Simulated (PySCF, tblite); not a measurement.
# C6H9GeN: geometry, infrared bands and NMR shifts

Wanted: the infrared bands and NMR shifts of C6H9GeN (`CC[C]1=C[C@@H](C#N)[GeH2]1`), by calculation.

Computed with tblite 0.8.0 and PySCF 2.14.0, with density-fitted response routines of our own, on a single molecule in the gas phase. Atoms count from 0, in the outputs and in this text.

**1. The starting structure**

17 atoms, charge 0, multiplicity 1; geometry from: force field or distance geometry start.

Bonds of the start (Å): C0–C1 1.53, C1–C2 1.48, C2–C3 1.41, C3–C4 1.51, C4–C5 1.47, C5–N6 1.15, C4–Ge7 1.81, Ge7–C2 1.94, C0–H8 1.11, C0–H9 1.10, C0–H10 1.12, C1–H11 1.10, C1–H12 1.13, C3–H13 1.08, C4–H14 1.12, Ge7–H15 1.55, Ge7–H16 1.55.

**2. Geometry optimisation with GFN2-xTB**

What the job is given:

```
{"job": {"kind": "relax", "xc": "GFN2-xTB", "basis": "xTB"}, "charge": 0, "multiplicity": 1}
C      2.149400    -0.736400    -0.950200
C      1.704100     0.382600    -0.010400
C      0.229100     0.407000     0.138800
C     -0.805500     0.669700    -0.787500
C     -1.929600     0.507800     0.209400
C     -2.809500    -0.607500    -0.170900
N     -3.495500    -1.484300    -0.464700
Ge    -0.927300     0.111800     1.666500
H      1.798600    -1.722200    -0.569700
H      3.244400    -0.751400    -1.017700
H      1.717800    -0.562800    -1.965100
H      2.058700     1.354700    -0.384300
H      2.157000     0.206300     1.008400
H     -0.791100     0.901100    -1.839600
H     -2.499400     1.464100     0.329500
H     -0.844800     1.253700     2.714200
H     -0.963400    -1.382200     2.083400
```

The run is started by

```bash
> OMP_NUM_THREADS=1 python probes_run.py task.json out
```

One launch serves the whole session: the jobs run in the order shown.

The program printed:

```text
step      E/eV     max force
  0    -602.28812    6.373
  1    -602.95999    2.137
  2    -603.06132    2.040
  3    -603.10620    3.110
  4    -603.20282    0.718
  5    -603.23435    0.506
  6    -603.28234    0.556
  7    -603.30092    0.458
  8    -603.32672    0.461
  9    -603.34315    0.491
 10    -603.36236    0.334
 11    -603.37357    0.253
 12    -603.37950    0.184
 13    -603.38354    0.166
 14    -603.38778    0.179
 15    -603.39268    0.231
 16    -603.39660    0.180
 17    -603.39863    0.081
 18    -603.39982    0.072
 19    -603.40124    0.117
 20    -603.40319    0.139
 21    -603.40531    0.145
 22    -603.40714    0.115
 23    -603.40875    0.117
 24    -603.41043    0.163
 25    -603.41195    0.138
 26    -603.41294    0.065
 27    -603.41352    0.052
 28    -603.41393    0.051
 29    -603.41431    0.060
 30    -603.41467    0.047
 31    -603.41499    0.047
 32    -603.41527    0.033
 33    -603.41554    0.036
 34    -603.41579    0.036
 35    -603.41603    0.042
 36    -603.41630    0.038
 37    -603.41665    0.042
 38    -603.41707    0.048
 39    -603.41750    0.054
 40    -603.41783    0.048
 41    -603.41807    0.034
 42    -603.41833    0.041
 43    -603.41868    0.043
 44    -603.41910    0.054
 45    -603.41949    0.051
 46    -603.41978    0.037
 47    -603.42001    0.034
 48    -603.42021    0.040
 49    -603.42041    0.044
 50    -603.42057    0.036
 51    -603.42068    0.023
 52    -603.42077    0.022
 53    -603.42088    0.029
 54    -603.42101    0.041
 55    -603.42118    0.046
 56    -603.42139    0.042
 57    -603.42169    0.052
 58    -603.42214    0.065
 59    -603.42277    0.063
 60    -603.42348    0.064
 61    -603.42407    0.063
 62    -603.42448    0.059
 63    -603.42481    0.059
 64    -603.42518    0.101
 65    -603.42563    0.057
 66    -603.42633    0.039
 67    -603.42677    0.047
 68    -603.42709    0.048
 69    -603.42758    0.039
 70    -603.42798    0.035
 71    -603.42836    0.032
 72    -603.42865    0.035
 73    -603.42895    0.040
 74    -603.42930    0.040
 75    -603.42978    0.055
 76    -603.43037    0.061
 77    -603.43088    0.081
 78    -603.43148    0.064
 79    -603.43203    0.048
 80    -603.43263    0.067
 81    -603.43310    0.071
 82    -603.43427    0.085
 83    -603.43588    0.102
 84    -603.43765    0.108
 85    -603.43934    0.106
 86    -603.44100    0.125
 87    -603.44070    0.196
 88    -603.44412    0.140
 89    -603.44548    0.087
 90    -603.44758    0.078
 91    -603.44815    0.092
 92    -603.44995    0.156
 93    -603.45189    0.162
 94    -603.45290    0.081
 95    -603.45338    0.090
 96    -603.45406    0.075
 97    -603.45493    0.072
 98    -603.45606    0.095
 99    -603.45765    0.077
100    -603.45880    0.059
101    -603.45927    0.043
102    -603.45953    0.038
103    -603.45977    0.034
104    -603.46014    0.043
105    -603.46054    0.052
106    -603.46098    0.048
107    -603.46146    0.046
108    -603.46199    0.048
109    -603.46251    0.054
110    -603.46300    0.055
111    -603.46347    0.052
112    -603.46403    0.056
113    -603.46477    0.064
114    -603.46574    0.077
115    -603.46689    0.092
116    -603.46841    0.106
117    -603.46996    0.091
118    -603.47166    0.097
119    -603.47258    0.108
120    -603.47350    0.077
121    -603.47403    0.048
122    -603.47470    0.082
123    -603.47532    0.057
124    -603.47577    0.047
125    -603.47603    0.043
126    -603.47626    0.035
127    -603.47656    0.052
128    -603.47688    0.063
129    -603.47727    0.065
130    -603.47761    0.042
131    -603.47803    0.051
132    -603.47833    0.057
133    -603.47891    0.070
134    -603.47931    0.064
135    -603.47960    0.040
136    -603.47980    0.064
137    -603.48006    0.050
138    -603.48036    0.061
139    -603.48067    0.045
140    -603.48079    0.048
141    -603.48093    0.025
142    -603.48101    0.020
143    -603.48108    0.022
144    -603.48115    0.027
145    -603.48124    0.027
146    -603.48132    0.020
147    -603.48141    0.025
148    -603.48151    0.027
149    -603.48162    0.027
150    -603.48173    0.025
151    -603.48181    0.035
152    -603.48190    0.022
153    -603.48199    0.020
154    -603.48204    0.021
155    -603.48209    0.022
156    -603.48211    0.011
157    -603.48212    0.012
158    -603.48213    0.007
```

Step by step: (not every step is listed)

| step | energy from step 0 (eV) | largest force (eV/Å) |
| --- | --- | --- |
| 0 | 0.0000 | 6.3730 |
| 1 | -0.6719 | 2.1374 |
| 2 | -0.7732 | 2.0404 |
| 3 | -0.8181 | 3.1099 |
| 4 | -0.9147 | 0.7179 |
| 5 | -0.9462 | 0.5057 |
| 6 | -0.9942 | 0.5560 |
| 7 | -1.0128 | 0.4579 |
| 8 | -1.0386 | 0.4607 |
| 22 | -1.1190 | 0.1147 |
| 36 | -1.1282 | 0.0383 |
| 50 | -1.1324 | 0.0362 |
| 64 | -1.1371 | 0.1007 |
| 78 | -1.1434 | 0.0640 |
| 92 | -1.1618 | 0.1560 |
| 106 | -1.1729 | 0.0483 |
| 120 | -1.1854 | 0.0771 |
| 134 | -1.1912 | 0.0642 |
| 148 | -1.1934 | 0.0267 |
| 153 | -1.1939 | 0.0199 |
| 154 | -1.1939 | 0.0207 |
| 155 | -1.1940 | 0.0220 |
| 156 | -1.1940 | 0.0114 |
| 157 | -1.1940 | 0.0124 |
| 158 | -1.1940 | 0.0067 |

Close pairs (by a distance rule), those that changed most:

| bond | before (Å) | after (Å) | change (Å) |
| --- | --- | --- | --- |
| C4–Ge7 | 1.812 | 2.041 | +0.229 |
| C2–C3 | 1.413 | 1.335 | -0.078 |
| C4–C5 | 1.471 | 1.424 | -0.047 |
| Ge7–H16 | 1.551 | 1.511 | -0.041 |
| C2–Ge7 | 1.939 | 1.975 | +0.036 |
| Ge7–H15 | 1.552 | 1.517 | -0.035 |
| C1–H12 | 1.129 | 1.094 | -0.034 |
| C0–H10 | 1.116 | 1.088 | -0.028 |

The final coordinates are the input of the step that follows.

**3. Infrared spectrum with GFN2-xTB**

What the job is given:

```
{"job": {"kind": "ir", "xc": "GFN2-xTB", "basis": "xTB"}, "charge": 0, "multiplicity": 1}
C      2.284746    -0.870202    -0.416614
C      1.650142     0.515523    -0.478274
C      0.233342     0.461265    -0.026887
C     -0.864891     0.962159    -0.596876
C     -2.065389     0.605282     0.255820
C     -2.995000    -0.240507    -0.412766
N     -3.717121    -0.949334    -0.950519
Ge    -0.743518    -0.339760     1.490862
H      2.220957    -1.261604     0.599468
H      3.330901    -0.829527    -0.709316
H      1.762740    -1.555071    -1.081611
H      1.697234     0.909585    -1.496773
H      2.208697     1.194562     0.173372
H     -0.940468     1.522240    -1.517848
H     -2.589692     1.475233     0.659413
H     -0.603707     0.251544     2.880577
H     -0.875972    -1.839358     1.618064
```

The program printed:

```text
mode    cm-1     km/mol
  1      32.3      1.00
  2      76.0      1.98
  3     108.2      4.97
  4     144.4      3.07
  5     194.0      0.36
  6     252.7      3.12
  7     286.7      0.65
  8     359.4      4.00
  9     395.5     17.48
 10     422.4      5.65
 11     487.8     13.29
 12     498.8      2.50
 13     530.4    122.03
 14     543.1     66.16
 15     576.4     34.74
 16     663.1     22.57
 17     799.1    272.04
 18     819.0      5.57
 19     830.5     23.04
 20     960.4      6.82
 21     970.3      4.27
 22    1018.5     45.25
 23    1062.0      3.28
 24    1063.4      1.33
 25    1083.9      2.05
 26    1157.6      6.35
 27    1181.2      4.32
 28    1215.3     39.01
 29    1238.3      4.23
 30    1309.7      0.50
 31    1406.9      2.01
 32    1465.9      1.14
 33    1491.6      3.57
 34    1496.8      4.17
 35    1656.3      1.08
 36    1847.9    304.65
 37    1947.3    489.55
 38    2381.3    334.10
 39    2921.3     26.45
 40    2940.8     30.95
 41    2965.3     27.98
 42    2995.5     50.63
 43    3032.2     28.94
 44    3040.5     37.90
 45    3057.7     58.62
```

Which atoms move in the most intense modes:

| cm⁻¹ | km/mol | atoms |
| --- | --- | --- |
| 530 | 122.0 | H16 43 %, H15 26 % |
| 543 | 66.2 | C2 36 %, H16 19 % |
| 799 | 272.0 | H15 48 %, H16 47 % |
| 1848 | 304.6 | H15 71 %, H16 28 % |
| 1947 | 489.6 | H16 70 %, H15 28 % |
| 2381 | 334.1 | C5 60 %, N6 39 % |
| 2996 | 50.6 | H8 90 % |
| 3058 | 58.6 | H13 92 % |

**4. NMR shieldings: PBE0/pcSseg-1**

Same as in step 3 but for these lines:

```diff
@@ -1,2 +1,2 @@
-{"job": {"kind": "ir", "xc": "GFN2-xTB", "basis": "xTB"}, "charge": 0, "multiplicity": 1}
+{"job": {"kind": "nmr", "xc": "PBE0", "basis": "pcSseg-1"}, "charge": 0, "multiplicity": 1}
 C      2.284746    -0.870202    -0.416614
```

With the program's defaults for keys left out, this is: GIAO PBE0/pcSseg-1 NMR shielding, non-relativistic, gas phase.

The program printed:

```text
coarse grid: 65864 points
cycle   1  E = -2364.7730126925  dE =  3.938e-01  |g| = 9.834e-01  |ddm| = 4.000e+00
cycle   2  E = -2364.6113565001  dE =  1.617e-01  |g| = 1.282e+00  |ddm| = 1.584e+00
cycle   3  E = -2364.8506364953  dE = -2.393e-01  |g| = 3.907e-01  |ddm| = 1.188e+00
cycle   4  E = -2364.8816011810  dE = -3.096e-02  |g| = 9.329e-02  |ddm| = 3.075e-01
cycle   5  E = -2364.8831715179  dE = -1.570e-03  |g| = 1.660e-02  |ddm| = 8.846e-02
cycle   6  E = -2364.8832426832  dE = -7.117e-05  |g| = 5.455e-03  |ddm| = 2.268e-02
cycle   7  E = -2364.8832492573  dE = -6.574e-06  |g| = 1.717e-03  |ddm| = 6.115e-03
final grid: 139632 points
cycle   8  E = -2364.8832766836  dE =  1.296e-06  |g| = 2.887e-03  |ddm| = 4.351e-03
cycle   9  E = -2364.8832717057  dE =  4.978e-06  |g| = 5.322e-03  |ddm| = 6.698e-03
cycle  10  E = -2364.8832787285  dE = -7.023e-06  |g| = 2.393e-04  |ddm| = 4.420e-03
cycle  11  E = -2364.8832787411  dE = -1.261e-08  |g| = 7.735e-05  |ddm| = 3.009e-04
cycle  12  E = -2364.8832787421  dE = -9.895e-10  |g| = 2.409e-05  |ddm| = 6.547e-05
converged SCF energy = -2364.8832787421

GIAO shielding tensors (ppm)
atom      isotropic    diamagn.    paramagn.     s11        s22        s33       span
  0 C      168.997     247.953     -78.956    157.676    165.471    183.845     26.170
  1 C      155.137     245.341     -90.204    142.775    151.216    171.421     28.647
  2 C       16.568     262.208    -245.640    -82.458     20.455    111.705    194.163
  3 C       40.243     255.430    -215.188    -64.738     63.126    122.340    187.077
  4 C      167.541     256.852     -89.311    155.849    167.946    178.828     22.978
  5 C       62.033     259.394    -197.361    -57.366    -50.903    294.368    351.734
  6 N      -30.773     340.365    -371.138   -191.400   -175.233    274.313    465.713
  7 Ge    1444.151    2755.329   -1311.178   1366.200   1417.883   1548.370    182.171
  8 H       30.754      30.653       0.101     26.553     30.621     35.090      8.537
  9 H       30.361      27.919       2.442     25.842     27.334     37.907     12.065
 10 H       30.608      30.568       0.040     27.024     28.951     35.850      8.825
 11 H       29.309      30.685      -1.376     25.131     28.690     34.107      8.976
 12 H       29.518      29.711      -0.193     25.149     28.179     35.226     10.077
 13 H       25.214      33.586      -8.372     23.143     25.004     27.496      4.354
 14 H       28.808      29.340      -0.532     23.967     27.891     34.566     10.600
 15 H       26.357      28.677      -2.319     20.522     21.280     37.270     16.749
 16 H       26.354      28.904      -2.550     21.013     21.517     36.532     15.518
```

Wall time 71 s (1 thread of Arm Neoverse N1, shared host); peak memory 1 GiB.

Shifts follow as δ = σ(reference) − σ, with reference shieldings (ppm) from runs at the same level and on the same kind of geometry: 1H TMS 31.72, 13C TMS 186.9, 15N NH3 267.7, 73Ge GeMe4 1331. The references are single molecules in the gas phase, so shifts against H2O, NH3, PH3, H3PO4 or CFCl3 are not on the usual liquid scales and can be off by tens of ppm. Atoms listed in one row are averaged.

| atoms | environment | σ (ppm) | δ (ppm) |
| --- | --- | --- | --- |
| C2 | fully substituted alkene carbon | 16.6 | 170.4 |
| C3 | alkene CH | 40.2 | 146.7 |
| C5 | nitrile carbon | 62.0 | 124.9 |
| C1 | allylic sp3 CH2 | 155.1 | 31.8 |
| C4 | allylic sp3 CH bonded to Ge | 167.5 | 19.4 |
| C0 | methyl carbon | 169.0 | 17.9 |
| H13 | hydrogen on an alkene CH | 25.21 | 6.50 |
| H16 | hydrogen on a germanium bonded to 2 C, in a 4-membered ring | 26.35 | 5.36 |
| H15 | hydrogen on a germanium bonded to 2 C, in a 4-membered ring | 26.36 | 5.36 |
| H14 | hydrogen on an allylic sp3 CH bonded to Ge | 28.81 | 2.91 |
| H11 | hydrogen on an allylic sp3 CH2 | 29.31 | 2.41 |
| H12 | hydrogen on an allylic sp3 CH2 | 29.52 | 2.20 |
| H8, H9, H10 | hydrogen on a methyl carbon | 30.57 | 1.14 |
| N6 | nitrile nitrogen | -30.8 | 298.5 |
| Ge7 | germanium bonded to 2 C, 2 H, in a 4-membered ring | 1444 | -113 |

Charges from the same density, by scheme (e):

| atoms | Mulliken | IAO | Hirshfeld | ESP fit |
| --- | --- | --- | --- | --- |
| C0 | -0.28 | -0.41 | -0.12 | -0.19 |
| C1 | -0.15 | -0.26 | -0.07 | 0.14 |
| C2 | -0.46 | -0.19 | -0.06 | -0.26 |
| C3 | 0.02 | -0.14 | -0.04 | -0.04 |
| C4 | -0.52 | -0.38 | -0.09 | -0.51 |
| C5 | 0.17 | 0.14 | 0.06 | 0.51 |
| N6 | -0.26 | -0.27 | -0.25 | -0.53 |
| Ge7 | 0.57 | 0.62 | 0.36 | 0.48 |

Mayer bond orders: C0–C1 1.05, C1–C2 1.05, C2–C3 1.75, C3–C4 0.96, C4–C5 0.96, C5–N6 3.05, C4–Ge7 0.83, Ge7–C2 0.88.

Ring of atoms C2, C3, C4, Ge7: NICS(0) -0.6, NICS(1) -2.6, NICS(1)zz 3.4 ppm (means of both faces).

**5. What came out**

| quantity | value |
| --- | --- |
| strongest single infrared mode (GFN2-xTB) | 1947 cm⁻¹, 490 km/mol |
| zero-point energy (GFN2-xTB) | 78.5 kcal/mol |
| 13C shifts against TMS (PBE0/pcSseg-1) | 170.4, 146.7, 124.9, 31.8, 19.4, 17.9 ppm |
| 1H shifts against TMS (PBE0/pcSseg-1, means over atoms taken as alike) | 6.50, 5.36, 5.36, 2.91, 2.41, 2.20, 1.14 ppm |
| 15N shifts against NH3 (PBE0/pcSseg-1) | 298.5 ppm |
| 73Ge shifts against GeMe4 (PBE0/pcSseg-1) | -113 ppm |

What this shows: Over 158 steps the energy fell by 1.194 eV; of the close pairs, C4–Ge7 changed most, 1.812 to 2.041 Å. All 45 modes are real, so the xTB geometry is a minimum. The strongest single mode, at 1947 cm⁻¹, moves mainly H16. Unscaled tight-binding wavenumbers are off by several per cent, some by more. Its intensities can rank the bands wrongly. The most deshielded hydrogen is H13 (hydrogen on an alkene CH), at 6.50 ppm: a vinylic proton, deshielded by the sp2 carbon and the C=C anisotropy. At PBE0/pcSseg-1: The largest span, 466 ppm, is at N6, where the paramagnetic term is -371 ppm. Spin-orbit coupling is left out, which matters for shieldings and couplings at and beside the heavy atoms.
